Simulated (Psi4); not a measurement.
# M06-2X/def2-SVP (core potential) run of C2HClFIn (SMILES C#[C][In]([F])[Cl])

What is the energy change on altering one bond length of C2HClFIn at M06-2X/def2-SVP (core potential)? 

Program for the calculation: Psi4 1.11.

2 further runs of the same task are left out: 2 set aside as unsound or not needed. Runs told in other sessions of the task aren't counted.

### Step 1. The molecule

The species is C2HClFIn (6 atoms), meant as a singlet with charge 0. SMILES: `C#[C][In]([F])[Cl]`. Geometry: relaxed at PBE0-D4/def2-TZVP.

Bond lengths: C1–C2 1.206 Å, C2–In3 2.048 Å, In3–F4 1.933 Å, In3–Cl5 2.293 Å, C1–H6 1.067 Å. Angles: C1–C2–In3 179.4°, C2–In3–F4 120.7°, C2–In3–Cl5 127.6°, F4–In3–Cl5 111.7°, C2–C1–H6 179.8°.

### Step 2. Energy and forces at M06-2X/def2-SVP (core potential)

File c2hclfin.xyz:

```xyz
6
C2HClFIn
C      1.088300     0.340300     1.700800
C      0.438900     0.120100     0.708700
In    -0.655800    -0.235700    -0.984700
F     -1.773600    -1.806600    -1.123700
Cl    -0.759200     1.049500    -2.880900
H      1.661500     0.532400     2.579900
```

File run.py:

```python
import psi4

psi4.set_memory(2200000000)
psi4.set_num_threads(1)
psi4.core.set_output_file('psi4.out', False)

with open('c2hclfin.xyz') as f:
    atoms = ''.join(f.readlines()[2:])
m = psi4.geometry('0 1\n' + atoms + 'symmetry c1')

psi4.set_options({
    'basis': 'def2-SVP',
    'puream': True,
    'e_convergence': 1e-09,
    'd_convergence': 1e-08,
    'scf_type': 'pk',
    'dft_radial_points': 99,
    'dft_spherical_points': 590,
})

E, wfn = psi4.gradient("m06-2x", return_wfn=True)
print('gradient / Eh bohr^-1')
print(E.np.round(6))
print(f'energy = {wfn.energy():.10f} Eh')
```

Started as:

```bash
$ python run.py
```

psi4.out:

```text
[...]
    !!!  WARNING: ECP capability is in beta. Please check occupations closely.  !!!
[...]
  Running in c1 symmetry.
[...]
  Nuclear repulsion =  274.588230394353843
[...]
  Multiplicity = 1
[...]
  Nalpha       = 30
  Nbeta        = 30
[...]
    Number of basis functions: 91
[...]
   @RKS iter   1:  -826.32146521334334   -1.50281e+00   7.58481e-03 ADIIS/DIIS
[...]
   @RKS iter  12:  -826.56451576184986   -1.40972e-11   6.93416e-09 DIIS
[...]
    Orbital Energies [Eh]
    ---------------------
    Doubly Occupied:
       1A   -102.630953     2A    -25.183631     3A    -10.585516
       4A    -10.571855     5A     -9.800313     6A     -7.525680
       7A     -7.521706     8A     -7.521207     9A     -4.937974
      10A     -3.321871    11A     -3.313101    12A     -3.310630
      13A     -1.219332    14A     -0.959890    15A     -0.943218
      16A     -0.938209    17A     -0.936254    18A     -0.928949
      19A     -0.876570    20A     -0.848879    21A     -0.632856
      22A     -0.538906    23A     -0.471879    24A     -0.455401
      25A     -0.455257    26A     -0.422079    27A     -0.393262
      28A     -0.386083    29A     -0.375455    30A     -0.373167
[...]
  @RKS Final Energy:  -826.56451576184986
   => Energetics <=
    Nuclear Repulsion Energy =            274.5882303943538432
    One-Electron Energy =               -1759.5205209320574795
    Two-Electron Energy =                 690.2874396247359527
    DFT Exchange-Correlation Energy =     -31.9196648488820927
    Empirical Dispersion Energy =           0.0000000000000000
    VV10 Nonlocal Energy =                  0.0000000000000000
    Total Energy =                       -826.5645157618498615
[...]
 Multipole Moments:
 ------------------------------------------------------------------------------------
     Multipole            Electronic (a.u.)      Nuclear  (a.u.)        Total (a.u.)
 ------------------------------------------------------------------------------------
 L = 1.  Multiply by 2.5417464519 to convert [e a0] to [Debye]
 Dipole X            :         -6.6930598            7.4796576            0.7865978
 Dipole Y            :        -10.2862720           10.7658489            0.4795769
 Dipole Z            :          0.3249635            0.5966822            0.9216457
 Magnitude           :                                                    1.3031351
[...]
  -Total Gradient:
     Atom            X                  Y                   Z
    ------   -----------------  -----------------  -----------------
       1       -0.005518218022    -0.001767660016    -0.008592364462
       2        0.003150430238     0.000692403174     0.005323345575
       3        0.002148157124     0.004144936073    -0.001221976381
       4        0.004078082020     0.005768656329     0.000459547781
       5        0.000287259344    -0.007309065483     0.010191741793
       6       -0.004032642433    -0.001353042762    -0.006169232154
[...]
```

The script printed:

```text
gradient / Eh bohr^-1
[[-0.005518 -0.001768 -0.008592]
 [ 0.00315   0.000692  0.005323]
 [ 0.002148  0.004145 -0.001222]
 [ 0.004078  0.005769  0.00046 ]
 [ 0.000287 -0.007309  0.010192]
 [-0.004033 -0.001353 -0.006169]]
energy = -826.5645157618 Eh
```

Wall time 19 s (1 thread of Intel Xeon 6975P-C (Granite Rapids), shared host); peak memory 1.1 GiB.

### Step 3. The distorted shape

File job.dat:

```
memory 2200 MB

molecule molecule1 {
  0 1
  C      1.119318    -0.045235     2.269623
  C      0.469918    -0.265435     1.277523
  In    -0.624782    -0.621235    -0.415877
  F     -1.742582    -2.192135    -0.554877
  Cl    -0.759200     1.049500    -2.880900
  H      1.692518     0.146865     3.148723
  symmetry c1
}

set {
  basis def2-SVP
  reference rks
  puream true
  e_convergence 1e-09
  d_convergence 1e-08
  scf_type pk
  dft_radial_points 99
  dft_spherical_points 590
}

gradient('m06-2x')
```

Started as:

```bash
$ psi4 job.dat job.out -n 1
```

job.out:

```text
[...]
    !!!  WARNING: ECP capability is in beta. Please check occupations closely.  !!!
[...]
  Running in c1 symmetry.
[...]
  Nuclear repulsion =  248.938446878480789
[...]
  Multiplicity = 1
[...]
  Nalpha       = 30
  Nbeta        = 30
[...]
    Number of basis functions: 91
[...]
   @RKS iter   1:  -826.22675951532688   -1.62765e+00   7.86582e-03 ADIIS/DIIS
[...]
   @RKS iter  13:  -826.50995410751875   -8.52651e-12   5.47518e-09 DIIS
[...]
    Orbital Energies [Eh]
    ---------------------
    Doubly Occupied:
       1A   -102.590383     2A    -25.210621     3A    -10.605489
       4A    -10.592616     5A     -9.755009     6A     -7.481321
       7A     -7.476079     8A     -7.475933     9A     -4.967480
      10A     -3.350700    11A     -3.341771    12A     -3.339785
      13A     -1.243873    14A     -0.972356    15A     -0.964985
      16A     -0.964173    17A     -0.961936    18A     -0.952721
      19A     -0.867474    20A     -0.828527    21A     -0.649502
      22A     -0.553968    23A     -0.488609    24A     -0.478253
      25A     -0.472484    26A     -0.394886    27A     -0.394434
      28A     -0.357839    29A     -0.335044    30A     -0.334175
[...]
  @RKS Final Energy:  -826.50995410751875
   => Energetics <=
    Nuclear Repulsion Energy =            248.9384468784807893
    One-Electron Energy =               -1708.1095119107089886
    Two-Electron Energy =                 664.5367483632226140
    DFT Exchange-Correlation Energy =     -31.8756374385132339
    Empirical Dispersion Energy =           0.0000000000000000
    VV10 Nonlocal Energy =                  0.0000000000000000
    Total Energy =                       -826.5099541075187517
[...]
 Multipole Moments:
 ------------------------------------------------------------------------------------
     Multipole            Electronic (a.u.)      Nuclear  (a.u.)        Total (a.u.)
 ------------------------------------------------------------------------------------
 L = 1.  Multiply by 2.5417464519 to convert [e a0] to [Debye]
 Dipole X            :         -6.2242087            7.1175228            0.8933141
 Dipole Y            :        -15.3504481           15.2669664           -0.0834817
 Dipole Z            :          7.9179889           -6.0443209            1.8736680
 Magnitude           :                                                    2.0774049
[...]
  -Total Gradient:
     Atom            X                  Y                   Z
    ------   -----------------  -----------------  -----------------
       1       -0.004703518168    -0.001631011949    -0.007163766658
       2        0.003040630951    -0.001971191186     0.008613107711
       3        0.007481414110    -0.027898057071     0.051496296796
       4        0.001646607749     0.000242012553     0.002934663163
       5       -0.003094005583     0.032778814196    -0.049263311840
       6       -0.004175851636    -0.001225938769    -0.006619289106
[...]
```

It took 20 s on 1 thread of Intel Xeon 6975P-C (Granite Rapids), shared host; peak memory 1.1 GiB.

### Step 4. What came out

Level: M06-2X/def2-SVP (core potential).

```
                                                           quantity          value
                                          first shape: total energy  -826.56452 Eh
                                         first shape: dipole moment         3.31 D
                                           first shape: HOMO energy      -10.15 eV
                                           first shape: LUMO energy       -1.33 eV
                                         first shape: HOMO–LUMO gap        8.82 eV
                              first shape: largest force on an atom     0.645 eV/Å
                                      distorted shape: total energy  -826.50995 Eh
                                     distorted shape: dipole moment         5.28 D
                                       distorted shape: HOMO energy       -9.09 eV
                                       distorted shape: LUMO energy       -2.83 eV
                                     distorted shape: HOMO–LUMO gap        6.26 eV
                          distorted shape: largest force on an atom     3.047 eV/Å
energy change with the In3–Cl5 bond stretched from 2.293 to 2.981 Å       1.485 eV
```

With the In3–Cl5 bond stretched from 2.293 to 2.981 Å the energy rises by 1.48 eV (34 kcal/mol). The first shape isn't relaxed at this level, so the change isn't measured from a minimum. The largest force (first shape) is 0.65 eV/Å: the shape isn't a stationary point for this species at this level.
